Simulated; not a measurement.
Runs of the program on PtSe. The structure is cubic, space group Fm-3m (No. 225). Conventional cell: a = 5.597 Å, b = 5.597 Å, c = 5.597 Å, α = 90.00°, β = 90.00°, γ = 90.00°. Pt (site symmetry m-3m) has 6 Se at 2.80 Å as nearest neighbours. Se (site symmetry m-3m) is surrounded by 6 Pt at 2.80 Å. The cell comes from a database or a generator and needn't be the stable form of this composition.

```csv
task,level,cell,points for each segment of the path,gap on the mesh (eV),pressure (GPa),relaxed volume (Å³/atom)
relaxation of cell and atoms,HSEsol,relaxed,-,none,0.0,17.47
relaxation of cell and atoms,HSE03,relaxed,-,none,0.0,(b)
relaxation of cell and atoms,PBE0,relaxed,-,none,0.0,18.35
single point,PBE0,as given,-,none,(a),-
band structure,HSEsol,as given,4,none,-19.3,-
```

Alike in all rows: potentials or basis built-in PAW; no spin polarisation; k mesh 4 × 4 × 4; cutoff (eV) 420; smearing fermi-dirac 0.05 eV; the mesh is coarse, so values aren't converged.

Problem. Fill in the values left out.

Solution. (a) -16.0; (b) 18.02.

Caveats: all runs use coarse meshes; the PAW data sets come from PBE, with cores solved anew for the run's functional, which leaves a small shift of forces and pressure; the volume moved by over 15 % (some runs); the plane-wave basis is chosen anew once the cell has moved, so the energies of steps on either side of that aren't comparable (some runs); so large a pressure means that the cell lies far from this level's equilibrium, or that cutoff or potentials fall short (some runs); the thresholds are loose for stress (some runs); spin-orbit coupling is left out, which moves the levels of the heavy elements (some runs).

A k mesh can miss the band edges, and the runs leave out spin-orbit coupling on Pt, Se.

A gap of «none» marks a metal or a gap under the smearing width.

Wall time of the runs with 2 atoms in the input: PBE0 single point, 8.9 s; PBE0 cell relaxation, 33 s; HSEsol cell relaxation, 50 s; HSE03 cell relaxation, 52 s; HSEsol band structure, 2 min. They ran on 2 threads of Arm Neoverse V2 or Intel Xeon Platinum 8223CL (Skylake/Cascade Lake). Launch command: `dft run input.yaml --threads 2 --pin off --max-ram 5632MiB --backend cpu --events-out ev --progress --plain --runs-dir out`. This isn't a like-for-like benchmark. The hosts were shared, so the times are rough. The program was a development build.
